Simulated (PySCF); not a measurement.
# C2H9GaO: NMR shifts at several levels of theory, part 2 of 2

PySCF 2.14.0. Atoms count from 0.

## 6. Shielding tensors: PBE0/cc-pVDZ

The job: settings as JSON, then the geometry in Å.

```
{"job": {"kind": "nmr", "xc": "PBE0", "basis": "cc-pVDZ", "pop": true}, "charge": 0, "multiplicity": 1}
C      0.341720     2.213852    -0.482895
O      0.450371     0.847218    -0.822013
C     -0.707013     0.088467    -0.538403
Ga     2.333471    -0.100336    -0.461777
H      0.193825     2.340635     0.603638
H     -0.502838     2.670220    -1.024907
H      1.277465     2.700690    -0.783488
H     -0.926803     0.094440     0.543166
H     -1.568365     0.494782    -1.093142
H     -0.511336    -0.940107    -0.865661
H      3.232222     1.040493    -1.081446
H      2.046087    -1.410827    -1.294240
H      2.208418    -0.177419     1.115842
```

Level: GIAO PBE0/cc-pVDZ NMR shielding, non-relativistic, gas phase.

Standard output:

```text
coarse grid: 45208 points
cycle   1  E = -2081.1680742487  dE = -3.732e-01  |g| = 3.971e-01  |ddm| = 6.083e+00
cycle   2  E = -2081.1470889524  dE =  2.099e-02  |g| = 5.338e-01  |ddm| = 1.208e+00
cycle   3  E = -2081.1993419204  dE = -5.225e-02  |g| = 6.851e-02  |ddm| = 6.576e-01
cycle   4  E = -2081.2002580952  dE = -9.162e-04  |g| = 1.007e-02  |ddm| = 1.078e-01
cycle   5  E = -2081.2002816416  dE = -2.355e-05  |g| = 2.733e-03  |ddm| = 3.828e-02
cycle   6  E = -2081.2002834726  dE = -1.831e-06  |g| = 6.380e-04  |ddm| = 7.495e-03
final grid: 95264 points
cycle   7  E = -2081.2002504839  dE = -3.257e-08  |g| = 5.984e-04  |ddm| = 2.540e-03
cycle   8  E = -2081.2002504766  dE =  7.280e-09  |g| = 6.211e-04  |ddm| = 2.163e-03
cycle   9  E = -2081.2002505757  dE = -9.912e-08  |g| = 4.383e-05  |ddm| = 1.117e-03
cycle  10  E = -2081.2002505761  dE = -3.570e-10  |g| = 1.172e-05  |ddm| = 6.243e-05
converged SCF energy = -2081.2002505761

GIAO shielding tensors (ppm)
atom      isotropic    diamagn.    paramagn.     s11        s22        s33       span
  0 C      136.705     244.435    -107.730    104.129    110.385    195.600     91.472
  1 O      339.432     385.074     -45.642    309.288    349.758    359.250     49.962
  2 C      136.865     248.499    -111.634    104.860    110.143    195.593     90.734
  3 Ga    1631.155    2639.316   -1008.161   1537.937   1600.891   1754.635    216.698
  4 H       28.228      30.220      -1.991     24.799     26.037     33.849      9.051
  5 H       28.358      28.844      -0.486     24.813     25.571     34.690      9.877
  6 H       27.507      28.871      -1.364     22.872     26.375     33.275     10.403
  7 H       28.245      32.404      -4.160     24.838     26.061     33.835      8.997
  8 H       28.358      30.846      -2.488     24.786     25.591     34.697      9.912
  9 H       27.535      31.684      -4.148     22.904     26.366     33.336     10.431
 10 H       26.439      28.963      -2.524     19.742     23.851     35.724     15.983
 11 H       26.421      29.343      -2.922     19.759     23.734     35.771     16.011
 12 H       26.436      29.723      -3.287     20.120     23.989     35.199     15.079
```

It took 11 s on 1 thread of Arm Neoverse V1, shared host; peak memory 0.67 GiB.

Key values: δ C0 60.0, O1 3.9, Ga3 261, H10 4.86, H4 3.25 ppm (means over like atoms).

## 7. Shielding tensors: PBE0/cc-pVTZ

Settings changed since step 6:

```diff
@@ -1,2 +1,2 @@
-{"job": {"kind": "nmr", "xc": "PBE0", "basis": "cc-pVDZ", "pop": true}, "charge": 0, "multiplicity": 1}
+{"job": {"kind": "nmr", "xc": "PBE0", "basis": "cc-pVTZ", "pop": true}, "charge": 0, "multiplicity": 1}
 C      0.341720     2.213852    -0.482895
```

Level: GIAO PBE0/cc-pVTZ NMR shielding, non-relativistic, gas phase.

Standard output:

```text
coarse grid: 45208 points
cycle   1  E = -2081.2732533861  dE = -4.028e-01  |g| = 5.648e-01  |ddm| = 8.636e+00
cycle   2  E = -2081.2389468559  dE =  3.431e-02  |g| = 7.255e-01  |ddm| = 4.419e+00
cycle   3  E = -2081.3183569012  dE = -7.941e-02  |g| = 1.168e-01  |ddm| = 2.487e+00
cycle   4  E = -2081.3205273036  dE = -2.170e-03  |g| = 3.042e-02  |ddm| = 3.606e-01
cycle   5  E = -2081.3206478345  dE = -1.205e-04  |g| = 4.612e-03  |ddm| = 1.803e-01
cycle   6  E = -2081.3206516559  dE = -3.821e-06  |g| = 6.665e-04  |ddm| = 2.228e-02
final grid: 95264 points
cycle   7  E = -2081.3206105843  dE = -1.267e-07  |g| = 4.778e-04  |ddm| = 8.113e-03
cycle   8  E = -2081.3206105931  dE = -8.813e-09  |g| = 4.617e-04  |ddm| = 2.223e-03
cycle   9  E = -2081.3206106351  dE = -4.196e-08  |g| = 9.628e-05  |ddm| = 1.394e-03
cycle  10  E = -2081.3206106366  dE = -1.468e-09  |g| = 1.712e-05  |ddm| = 1.580e-04
cycle  11  E = -2081.3206106366  dE = -3.911e-11  |g| = 3.615e-06  |ddm| = 5.411e-05
converged SCF energy = -2081.3206106366

GIAO shielding tensors (ppm)
atom      isotropic    diamagn.    paramagn.     s11        s22        s33       span
  0 C      125.045     241.533    -116.488     91.944     97.147    186.043     94.100
  1 O      333.426     378.469     -45.044    304.749    339.575    355.953     51.204
  2 C      125.221     246.191    -120.970     92.683     96.947    186.032     93.349
  3 Ga    1530.314    2637.439   -1107.125   1436.480   1501.642   1652.820    216.341
  4 H       28.092      29.551      -1.459     24.663     26.069     33.545      8.882
  5 H       28.227      28.842      -0.615     24.759     25.500     34.421      9.662
  6 H       27.386      28.975      -1.589     22.867     26.276     33.014     10.148
  7 H       28.106      31.484      -3.379     24.694     26.096     33.527      8.833
  8 H       28.228      30.639      -2.411     24.731     25.523     34.429      9.697
  9 H       27.420      30.766      -3.346     22.914     26.263     33.082     10.168
 10 H       26.544      28.688      -2.144     20.070     23.975     35.588     15.518
 11 H       26.532      28.914      -2.382     20.103     23.861     35.632     15.530
 12 H       26.549      29.239      -2.690     20.504     24.109     35.034     14.529
```

It took 35 s on 1 thread of Arm Neoverse V1, shared host; peak memory 1 GiB.

In short: δ C0 62.2, O1 1.4, Ga3 271, H10 4.75, H4 3.38 ppm (means over like atoms).

## 8. Shielding tensors: PBE0/aug-cc-pVDZ

Settings changed since step 7:

```diff
@@ -1,2 +1,2 @@
-{"job": {"kind": "nmr", "xc": "PBE0", "basis": "cc-pVTZ", "pop": true}, "charge": 0, "multiplicity": 1}
+{"job": {"kind": "nmr", "xc": "PBE0", "basis": "aug-cc-pVDZ", "pop": true}, "charge": 0, "multiplicity": 1}
 C      0.341720     2.213852    -0.482895
```

With the program's defaults for keys left out, this is: GIAO PBE0/aug-cc-pVDZ NMR shielding, non-relativistic, gas phase.

Standard output:

```text
coarse grid: 45208 points
cycle   1  E = -2081.1770322494  dE = -3.822e-01  |g| = 4.090e-01  |ddm| = 7.011e+00
cycle   2  E = -2081.1516244214  dE =  2.541e-02  |g| = 5.613e-01  |ddm| = 1.347e+00
cycle   3  E = -2081.2094283396  dE = -5.780e-02  |g| = 7.827e-02  |ddm| = 6.888e-01
cycle   4  E = -2081.2106074895  dE = -1.179e-03  |g| = 1.190e-02  |ddm| = 1.645e-01
cycle   5  E = -2081.2106366552  dE = -2.917e-05  |g| = 2.882e-03  |ddm| = 4.984e-02
cycle   6  E = -2081.2106386452  dE = -1.990e-06  |g| = 6.867e-04  |ddm| = 9.239e-03
final grid: 95264 points
cycle   7  E = -2081.2106055949  dE = -8.447e-08  |g| = 6.420e-04  |ddm| = 9.712e-03
cycle   8  E = -2081.2106055857  dE =  9.259e-09  |g| = 6.696e-04  |ddm| = 2.372e-03
cycle   9  E = -2081.2106056995  dE = -1.138e-07  |g| = 5.161e-05  |ddm| = 1.189e-03
cycle  10  E = -2081.2106057000  dE = -5.066e-10  |g| = 1.633e-05  |ddm| = 7.856e-05
converged SCF energy = -2081.2106057000

GIAO shielding tensors (ppm)
atom      isotropic    diamagn.    paramagn.     s11        s22        s33       span
  0 C      135.708     196.324     -60.616    102.726    108.685    195.713     92.987
  1 O      338.500     361.082     -22.582    310.320    342.425    362.756     52.436
  2 C      135.890     204.929     -69.039    103.514    108.510    195.646     92.133
  3 Ga    1614.621    2640.240   -1025.619   1506.900   1580.130   1756.834    249.934
  4 H       28.095      24.612       3.483     24.620     26.099     33.564      8.944
  5 H       28.239      27.428       0.812     24.701     25.598     34.418      9.717
  6 H       27.415      31.473      -4.058     22.859     26.306     33.079     10.220
  7 H       28.106      24.834       3.271     24.654     26.123     33.541      8.887
  8 H       28.240      27.612       0.628     24.678     25.616     34.425      9.747
  9 H       27.446      30.822      -3.375     22.896     26.298     33.146     10.250
 10 H       26.391      27.468      -1.077     19.816     23.808     35.550     15.734
 11 H       26.374      27.903      -1.529     19.841     23.691     35.590     15.749
 12 H       26.374      27.639      -1.265     20.226     23.941     34.956     14.730
```

Wall time 20 s (1 thread of Arm Neoverse V1, shared host); peak memory 0.94 GiB.

Key values: δ C0 59.3, O1 -2.6, Ga3 260, H10 5.02, H4 3.47 ppm (means over like atoms).

## 9. Shielding tensors: PBE0/pcSseg-0

Settings changed since step 8:

```diff
@@ -1,2 +1,2 @@
-{"job": {"kind": "nmr", "xc": "PBE0", "basis": "aug-cc-pVDZ", "pop": true}, "charge": 0, "multiplicity": 1}
+{"job": {"kind": "nmr", "xc": "PBE0", "basis": "pcSseg-0", "pop": true}, "charge": 0, "multiplicity": 1}
 C      0.341720     2.213852    -0.482895
```

With the program's defaults for keys left out, this is: GIAO PBE0/pcSseg-0 NMR shielding, non-relativistic, gas phase.

Standard output:

```text
coarse grid: 45208 points
cycle   1  E = -2078.6089967573  dE = -8.660e-01  |g| = 3.537e-01  |ddm| = 3.078e+00
cycle   2  E = -2078.5950946705  dE =  1.390e-02  |g| = 4.646e-01  |ddm| = 6.465e-01
cycle   3  E = -2078.6327227134  dE = -3.763e-02  |g| = 4.570e-02  |ddm| = 4.007e-01
cycle   4  E = -2078.6331025824  dE = -3.799e-04  |g| = 5.217e-03  |ddm| = 4.627e-02
cycle   5  E = -2078.6331082188  dE = -5.636e-06  |g| = 1.576e-03  |ddm| = 9.257e-03
final grid: 95264 points
cycle   6  E = -2078.6330665477  dE = -8.135e-08  |g| = 1.522e-03  |ddm| = 3.550e-03
cycle   7  E = -2078.6330664963  dE =  5.142e-08  |g| = 1.611e-03  |ddm| = 3.356e-03
cycle   8  E = -2078.6330671380  dE = -6.417e-07  |g| = 1.693e-04  |ddm| = 1.738e-03
cycle   9  E = -2078.6330671428  dE = -4.768e-09  |g| = 2.518e-05  |ddm| = 1.332e-04
cycle  10  E = -2078.6330671429  dE = -1.392e-10  |g| = 8.721e-07  |ddm| = 2.602e-05
converged SCF energy = -2078.6330671429

GIAO shielding tensors (ppm)
atom      isotropic    diamagn.    paramagn.     s11        s22        s33       span
  0 C      127.137     246.601    -119.464     92.794     97.107    191.508     98.713
  1 O      365.983     394.089     -28.106    325.946    379.736    392.266     66.320
  2 C      127.290     251.690    -124.400     93.446     96.948    191.477     98.031
  3 Ga    1604.451    2632.833   -1028.382   1472.342   1563.059   1777.952    305.611
  4 H       29.436      28.526       0.910     25.640     27.023     35.646     10.006
  5 H       29.438      28.808       0.630     25.287     26.648     36.381     11.094
  6 H       28.456      29.199      -0.743     23.138     27.211     35.018     11.880
  7 H       29.458      30.552      -1.094     25.699     27.034     35.641      9.942
  8 H       29.441      30.759      -1.318     25.269     26.664     36.389     11.120
  9 H       28.478      30.599      -2.121     23.152     27.214     35.068     11.915
 10 H       27.403      30.496      -3.094     20.667     25.585     35.955     15.288
 11 H       27.384      30.400      -3.017     20.690     25.469     35.992     15.302
 12 H       27.397      30.281      -2.884     20.855     26.003     35.334     14.478
```

Run time: 5.7 s. Hardware: 1 thread of Arm Neoverse V1, shared host; peak memory 0.54 GiB.

In short: δ C0 66.3, O1 -28.1, Ga3 310, H10 5.44, H4 3.71 ppm (means over like atoms).

## 10. Comparing the runs: NMR shifts

Shifts (ppm), means over like atoms, with basis size and wall time:

| run | C0 | H10 | H4 | O1 | Ga3 | functions | time |
| --- | --- | --- | --- | --- | --- | --- | --- |
| PBE0/6-31G* | 59.2 | 5.11 | 3.28 | -12.3 | 260 | 92 | 8.4 s |
| PBE0/def2-SVP | 59.0 | 4.86 | 3.19 | 0.4 | 259 | 119 | 10 s |
| PBE0/def2-TZVP | 62.7 | 4.90 | 3.37 | 0.9 | 282 | 195 | 22 s |
| PBE0/cc-pVDZ | 60.0 | 4.86 | 3.25 | 3.9 | 261 | 114 | 11 s |
| PBE0/cc-pVTZ | 62.2 | 4.75 | 3.38 | 1.4 | 271 | 259 | 35 s |
| PBE0/aug-cc-pVDZ | 59.3 | 5.02 | 3.47 | -2.6 | 260 | 186 | 20 s |
| PBE0/pcSseg-0 | 66.3 | 5.44 | 3.71 | -28.1 | 310 | 70 | 5.7 s |

## 11. Summary of results

The summary covers parts 1 to 2.

| quantity | value |
| --- | --- |
| point group | C1 |
| rotational constants (main isotopes) | 8.41, 2.45, 2.02 GHz |
| ¹³C shifts against TMS (PBE0/6-31G*, means over atoms taken as alike) | 59.2 ppm |
| ¹H shifts against TMS (PBE0/6-31G*, means over atoms taken as alike) | 5.11, 3.28 ppm |
| ¹⁷O shifts against H2O (PBE0/6-31G*) | -12.3 ppm |
| ⁷¹Ga shifts against GaH4- (PBE0/6-31G*) | 260 ppm |
| range of the shift of Ga3 | 259 to 310 ppm |

**Reading.** Single values in the summary come from the first run of each kind that ended normally (PBE0/6-31G*), which need not be the best level. The optimisation took 13 steps and gained 0.130 eV; among the close pairs (by a distance rule), Ga3–H10 changed most, from 1.520 to 1.579 Å. No frequency check was run at this level, so the end point may be a saddle. At PBE0/6-31G*: The largest span, 165 ppm, is at Ga3, where the paramagnetic term is -1023 ppm. In ppm, Ga3 moves most: its shift spreads over 50 ppm, from 259 (PBE0/def2-SVP) to 310 (PBE0/pcSseg-0). Spin-orbit coupling is left out, which matters for shieldings and couplings at and beside the heavy atoms.
